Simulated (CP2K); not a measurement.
**doublet CHBr2F+, step by step**

Wanted: energy and forces (doublet CHBr2F+, UHF/DZVP-MOLOPT-PBE0-GTH), then energy and forces (singlet CHBr2F, HF/DZVP-MOLOPT-PBE0-GTH), then energy and forces (doublet CHBr2F+, UHF/DZVP-MOLOPT-PBE0-GTH), then energy and forces (singlet CHBr2F, HF/DZVP-MOLOPT-PBE0-GTH), then energy and gradient (doublet CHBr2F+, UHF/DZVP-MOLOPT-PBE0-GTH), then energy and forces (singlet CHBr2F, HF/DZVP-MOLOPT-PBE0-GTH), then energy and gradient (doublet CHBr2F+, UHF/DZVP-MOLOPT-PBE0-GTH) of CHBr2F. The setting varied is the admm basis. 

Program for the calculation: CP2K 2026.2.

## Step 1: The molecule

The species is CHBr2F+ (5 atoms), meant as a doublet with charge +1. SMILES of the parent species: `FC(Br)Br`. The shape is that of a GFN2-xTB optimisation. That shape belongs to the parent species and isn't relaxed for this state.

Bond lengths: F1–C2 1.331 Å, C2–Br3 1.948 Å, C2–Br4 1.947 Å, C2–H5 1.094 Å. Angles: F1–C2–Br3 109.2°, F1–C2–Br4 109.2°, Br3–C2–Br4 111.0°, F1–C2–H5 109.9°, Br3–C2–H5 108.7°, Br4–C2–H5 108.9°.

## Step 2: Energy and gradient at UHF/DZVP-MOLOPT-PBE0-GTH (core potential, admm exchange PBEX, admm type ADMM2) (run 1)

Contents of mol.inp:

```
&global
    project_name mol
    run_type ENERGY_FORCE
    print_level MEDIUM
&end
&force_eval
    method QUICKSTEP
    &dft
        basis_set_file_name BASIS_MOLOPT_UZH
        basis_set_file_name BASIS_ADMM
        potential_file_name POTENTIAL_UZH
        charge 1
        multiplicity 2
        unrestricted_kohn_sham T
        &qs
            method GPW
            eps_default 1.0E-10
        &end
        &mgrid
            cutoff 400
            rel_cutoff 50
            ngrids 4
        &end
        &poisson
            periodic NONE
            poisson_solver MULTIPOLE
        &end
        &scf
            scf_guess ATOMIC
            eps_scf 1.0E-06
            max_scf 50
            &ot
                minimizer DIIS
                preconditioner FULL_ALL
            &end
            &outer_scf
                eps_scf 1.0E-06
                max_scf 8
            &end
        &end
        &xc
            &xc_functional NONE
            &end
            &hf
                fraction 1
                &screening
                    eps_schwarz 1.0E-09
                &end
                &memory
                    max_memory 1750
                &end
            &end
        &end
        &auxiliary_density_matrix_method
            admm_type ADMM2
            exch_correction_func PBEX
        &end
        &print
            &moments
                periodic F
                reference COM
                max_moment 1
            &end
            &mo_cubes
                nlumo 1
                nhomo -1
                write_cube F
            &end
            &hirshfeld OFF
            &end
        &end
    &end
    &subsys
        &cell
            abc 9.9 8.9 9.6
            periodic NONE
        &end
        &coord
            F     -0.598700    -0.183030     1.256570
            C     -0.047500     0.133630     0.087390
            Br     1.781850    -0.534090     0.038160
            Br    -1.109100    -0.637700    -1.350910
            H     -0.026550     1.221200    -0.031210
        &end
        &topology
            &center_coordinates
            &end
        &end
        &kind F
            basis_set ORB DZVP-MOLOPT-PBE0-GTH-q7
            basis_set AUX_FIT cFIT3
            potential GTH-PBE0-q7
        &end
        &kind C
            basis_set ORB DZVP-MOLOPT-PBE0-GTH-q4
            basis_set AUX_FIT cFIT3
            potential GTH-PBE0-q4
        &end
        &kind Br
            basis_set ORB DZVP-MOLOPT-PBE0-GTH-q7
            basis_set AUX_FIT cFIT3
            potential GTH-PBE0-q7
        &end
        &kind H
            basis_set ORB DZVP-MOLOPT-PBE0-GTH-q1
            basis_set AUX_FIT cFIT3
            potential GTH-PBE0-q1
        &end
    &end
    &print
        &forces ON
        &end
    &end
&end
```

Launch:

```
$ OMP_NUM_THREADS=2 cp2k.psmp mol.inp > mol.out
```

Log:

```text
CP2K| version string:                                       CP2K version 2026.2
[...]
 GLOBAL| Method name                                                        CP2K
[...]
 GLOBAL| Run type                                                   ENERGY_FORCE
[...]
 DFT| Spin unrestricted (spin-polarized) Kohn-Sham calculation               UKS
 DFT| Multiplicity                                                             2
[...]
 DFT| Charge                                                                   1
[...]
 QS| Method:                                                                 GPW
[...]
 QS| Density cutoff [a.u.]:                                                200.0
[...]
 QS| Relative density cutoff [a.u.]:                                        25.0
[...]
                             - Atoms:                                          5
[...]
                             - Spherical basis functions:                     57
[...]
 Number of electrons:                                                         13
[...]
     1 OT DIIS     0.15E+00    2.3     0.07744827       -54.2924990531 -5.43E+01
[...]
  *** SCF run converged in     6 steps ***
[...]
  Overlap energy of the core charge distribution:               0.00000032937793
  Self energy of the core charge distribution:               -136.79774366962027
  Core Hamiltonian energy:                                     34.78081465089009
  Hartree energy:                                              56.60186586768908
  Exchange-correlation energy:                                 -0.03352685477296
  Hartree-Fock Exchange energy:                               -10.57091232579726
  Total energy:                                               -56.01950200223338
[...]
 HOMO - LUMO gap [eV] :    7.982596
[...]
 ENERGY| Total FORCE_EVAL ( QS ) energy [hartree]            -56.019502003819859
[...]
```

Wall time 1.9 min (2 threads of Arm Neoverse V2, shared host); peak memory 1.2 GiB.

## Step 3: Singlet neutral CHBr2F: energy and forces at HF/DZVP-MOLOPT-PBE0-GTH (core potential, admm exchange PBEX, admm type ADMM2) (run 2)

Contents of qs.inp:

```
&global
   project_name qs
   run_type ENERGY_FORCE
   print_level MEDIUM
&end

&force_eval
   method QS
   &dft
      basis_set_file_name BASIS_MOLOPT_UZH
      basis_set_file_name BASIS_ADMM
      potential_file_name POTENTIAL_UZH
      &qs
         method GPW
         eps_default 1.0E-10
      &end
      &mgrid
         cutoff 400
         rel_cutoff 50
         ngrids 4
      &end
      &poisson
         periodic NONE
         poisson_solver MULTIPOLE
      &end
      # SCF settings
      &scf
         scf_guess ATOMIC
         eps_scf 1.0E-06
         max_scf 150
         added_mos 10
         &diagonalization
            algorithm STANDARD
         &end
         &mixing
            method DIRECT_P_MIXING
            alpha 0.4
         &end
      &end
      # functional
      &xc
         &xc_functional NONE
         &end
         # exact exchange
         &hf
            fraction 1
            &screening
               eps_schwarz 1.0E-09
            &end
            &memory
               max_memory 1750
            &end
         &end
      &end
      &auxiliary_density_matrix_method
         admm_type ADMM2
         exch_correction_func PBEX
      &end
      &print
         &moments
            periodic F
            reference COM
            max_moment 1
         &end
         &mo ON
            energies T
            occupation_numbers T
            ndigits 6
            &each
               qs_scf 0
            &end
            add_last NUMERIC
         &end
         &hirshfeld OFF
         &end
      &end
   &end
   &subsys
      # vacuum box
      &cell
         abc 9.9 8.9 9.6
         periodic NONE
      &end
      &coord
         F     -0.598700    -0.183030     1.256570
         C     -0.047500     0.133630     0.087390
         Br     1.781850    -0.534090     0.038160
         Br    -1.109100    -0.637700    -1.350910
         H     -0.026550     1.221200    -0.031210
      &end
      &topology
         &center_coordinates
         &end
      &end
      &kind F
         basis_set ORB DZVP-MOLOPT-PBE0-GTH-q7
         basis_set AUX_FIT FIT3
         potential GTH-PBE0-q7
      &end
      &kind C
         basis_set ORB DZVP-MOLOPT-PBE0-GTH-q4
         basis_set AUX_FIT FIT3
         potential GTH-PBE0-q4
      &end
      &kind Br
         basis_set ORB DZVP-MOLOPT-PBE0-GTH-q7
         basis_set AUX_FIT FIT3
         potential GTH-PBE0-q7
      &end
      &kind H
         basis_set ORB DZVP-MOLOPT-PBE0-GTH-q1
         basis_set AUX_FIT FIT3
         potential GTH-PBE0-q1
      &end
   &end
   &print
      &forces ON
      &end
   &end
&end
```

Launch:

```
$ OMP_NUM_THREADS=2 cp2k.psmp -i qs.inp > qs.out 2>&1
```

Log:

```text
CP2K| version string:                                       CP2K version 2026.2
[...]
 GLOBAL| Method name                                                        CP2K
[...]
 GLOBAL| Run type                                                   ENERGY_FORCE
[...]
 DFT| Spin restricted Kohn-Sham (RKS) calculation                            RKS
 DFT| Multiplicity                                                             1
[...]
 DFT| Charge                                                                   0
[...]
 QS| Method:                                                                 GPW
[...]
 QS| Density cutoff [a.u.]:                                                200.0
[...]
 QS| Relative density cutoff [a.u.]:                                        25.0
[...]
                             - Atoms:                                          5
[...]
                             - Spherical basis functions:                     57
[...]
 Number of electrons:                                                         26
[...]
     1 P_Mix/Diag. 0.40E+00    1.5     2.07058107       -54.5250017262 -5.45E+01
[...]
  *** SCF run converged in    18 steps ***
[...]
  Overlap energy of the core charge distribution:               0.00000032937793
  Self energy of the core charge distribution:               -136.79774366962027
  Core Hamiltonian energy:                                     35.24645731465412
  Hartree energy:                                              56.06497766232013
  Exchange-correlation energy:                                 -0.02696795542784
  Hartree-Fock Exchange energy:                               -10.88860415204613
  Total energy:                                               -56.40188047074206
[...]
 ENERGY| Total FORCE_EVAL ( QS ) energy [hartree]            -56.401880470742881
[...]
```

Wall time 23 s (2 threads of Arm Neoverse V2, shared host); peak memory 0.96 GiB.

Runs 3 to 6 aren't shown in full; the table further down has their settings and results.

## Step 4: Energy and gradient at UHF/DZVP-MOLOPT-PBE0-GTH (core potential, admm exchange PBEX, admm type ADMM2) (run 7)

Contents of mol.inp:

```
&global
  project_name mol
  run_type ENERGY_FORCE
  print_level MEDIUM
&end

&force_eval
  method QUICKSTEP
  &dft
    basis_set_file_name BASIS_MOLOPT_UZH
    basis_set_file_name BASIS_ADMM
    potential_file_name POTENTIAL_UZH
    charge 1
    multiplicity 2
    uks T
    &qs
      method GPW
      eps_default 1.0E-10
    &end
    &mgrid
      cutoff 400
      rel_cutoff 50
      ngrids 4
    &end
    &poisson
      periodic NONE
      poisson_solver MULTIPOLE
    &end
    &scf
      scf_guess ATOMIC
      eps_scf 1.0E-06
      max_scf 50
      &ot
        minimizer DIIS
        preconditioner FULL_ALL
      &end
      &outer_scf
        eps_scf 1.0E-06
        max_scf 8
      &end
    &end
    &xc
      &xc_functional NONE
      &end
      &hf
        fraction 1
        &screening
          eps_schwarz 1.0E-09
        &end
        &memory
          max_memory 1750
        &end
      &end
    &end
    &auxiliary_density_matrix_method
      admm_type ADMM2
      exch_correction_func PBEX
    &end
    &print
      &moments
        periodic F
        reference COM
        max_moment 1
      &end
      &mo_cubes
        nlumo 1
        nhomo -1
        write_cube F
      &end
      &hirshfeld OFF
      &end
    &end
  &end
  &subsys
    &cell
      abc 9.9 8.9 9.6
      periodic NONE
    &end
    &coord
      F     -0.598700    -0.183030     1.256570
      C     -0.047500     0.133630     0.087390
      Br     1.781850    -0.534090     0.038160
      Br    -1.109100    -0.637700    -1.350910
      H     -0.026550     1.221200    -0.031210
    &end
    &topology
      &center_coordinates
      &end
    &end
    &kind F
      basis_set ORB DZVP-MOLOPT-PBE0-GTH-q7
      basis_set AUX_FIT pFIT3
      potential GTH-PBE0-q7
    &end
    &kind C
      basis_set ORB DZVP-MOLOPT-PBE0-GTH-q4
      basis_set AUX_FIT pFIT3
      potential GTH-PBE0-q4
    &end
    &kind Br
      basis_set ORB DZVP-MOLOPT-PBE0-GTH-q7
      basis_set AUX_FIT pFIT3
      potential GTH-PBE0-q7
    &end
    &kind H
      basis_set ORB DZVP-MOLOPT-PBE0-GTH-q1
      basis_set AUX_FIT pFIT3
      potential GTH-PBE0-q1
    &end
  &end
  &print
    &forces ON
    &end
  &end
&end
```

Launch:

```
$ OMP_NUM_THREADS=2 cp2k.psmp -i mol.inp > mol.out 2>&1
```

Log:

```text
CP2K| version string:                                       CP2K version 2026.2
[...]
 GLOBAL| Method name                                                        CP2K
[...]
 GLOBAL| Run type                                                   ENERGY_FORCE
[...]
 DFT| Spin unrestricted (spin-polarized) Kohn-Sham calculation               UKS
 DFT| Multiplicity                                                             2
[...]
 DFT| Charge                                                                   1
[...]
 QS| Method:                                                                 GPW
[...]
 QS| Density cutoff [a.u.]:                                                200.0
[...]
 QS| Relative density cutoff [a.u.]:                                        25.0
[...]
                             - Atoms:                                          5
[...]
                             - Spherical basis functions:                     57
[...]
 Number of electrons:                                                         13
[...]
     1 OT DIIS     0.15E+00    2.5     0.07702246       -54.2981121058 -5.43E+01
[...]
  *** SCF run converged in    16 steps ***
[...]
  Overlap energy of the core charge distribution:               0.00000032937793
  Self energy of the core charge distribution:               -136.79774366962027
  Core Hamiltonian energy:                                     34.83611914268043
  Hartree energy:                                              56.56378559994187
  Exchange-correlation energy:                                 -0.00427385993546
  Hartree-Fock Exchange energy:                               -10.64092822506396
  Total energy:                                               -56.04304068261946
[...]
 HOMO - LUMO gap [eV] :    7.954247
[...]
 ENERGY| Total FORCE_EVAL ( QS ) energy [hartree]            -56.043040682749790
[...]
```

Wall time 2.2 min (2 threads of Arm Neoverse V2, shared host); peak memory 1.2 GiB.

## Step 5: Overview of the runs

```tsv
run	level	admm basis	iteration cap	partner	energy (Eh)	HOMO energy (eV)	LUMO energy (eV)	⟨S²⟩	wall time
1	UHF/DZVP-MOLOPT-PBE0-GTH (core potential, admm exchange PBEX, admm type ADMM2)	cFIT3	50	cation	-56.019502	-17.21	-9.23	0.761	1.9 min
2	HF/DZVP-MOLOPT-PBE0-GTH (core potential, admm exchange PBEX, admm type ADMM2)	FIT3	150	base	-56.401880	-11.32	2.12	–	23 s
3	UHF/DZVP-MOLOPT-PBE0-GTH (core potential, admm exchange PBEX, admm type ADMM2)	FIT3	50	cation	-56.019871	-17.20	-9.22	0.761	2.2 min
4	HF/DZVP-MOLOPT-PBE0-GTH (core potential, admm exchange PBEX, admm type ADMM2)	cpFIT3	150	base	-56.423139	-11.27	2.35	–	23 s
5	UHF/DZVP-MOLOPT-PBE0-GTH (core potential, admm exchange PBEX, admm type ADMM2)	cpFIT3	50	cation	-56.042679	-17.14	-9.18	0.761	2.1 min
6	HF/DZVP-MOLOPT-PBE0-GTH (core potential, admm exchange PBEX, admm type ADMM2)	pFIT3	150	base	-56.423448	-11.27	2.35	–	23 s
7	UHF/DZVP-MOLOPT-PBE0-GTH (core potential, admm exchange PBEX, admm type ADMM2)	pFIT3	50	cation	-56.043041	-17.13	-9.18	0.761	2.2 min
```

## Step 6: Results

| quantity | value |
| --- | --- |
| run 7, UHF/DZVP-MOLOPT-PBE0-GTH: total energy | -56.04304 Eh |
| run 7, UHF/DZVP-MOLOPT-PBE0-GTH: HOMO energy (highest over α and β) | -17.13 eV |
| run 7, UHF/DZVP-MOLOPT-PBE0-GTH: LUMO energy (lowest over α and β) | -9.18 eV |
| run 7, UHF/DZVP-MOLOPT-PBE0-GTH: ⟨S²⟩ | 0.761 |
| run 7, UHF/DZVP-MOLOPT-PBE0-GTH: largest force on an atom | 3.110 eV/Å |
| vertical ionisation energy (to the doublet cation) (run 2, admm basis FIT3) | 10.395 eV |
| vertical ionisation energy (to the doublet cation) (run 4, admm basis cpFIT3) | 10.353 eV |
| vertical ionisation energy (to the doublet cation) (run 6, admm basis pFIT3) | 10.351 eV |

What this shows: The vertical ionisation energy comes to 10.40 eV (1003 kJ/mol). −ε(HOMO) before ionisation, 11.32 eV, is 0.92 eV above this ionisation energy. The vertical ionisation energy comes to 10.35 eV (999 kJ/mol). The negative HOMO energy of the first species, 11.27 eV, lies 0.92 eV above that difference. −ε(HOMO) before ionisation, 11.27 eV, is 0.92 eV above this ionisation energy. All runs together took 9.6 min, the longest 2.2 min.
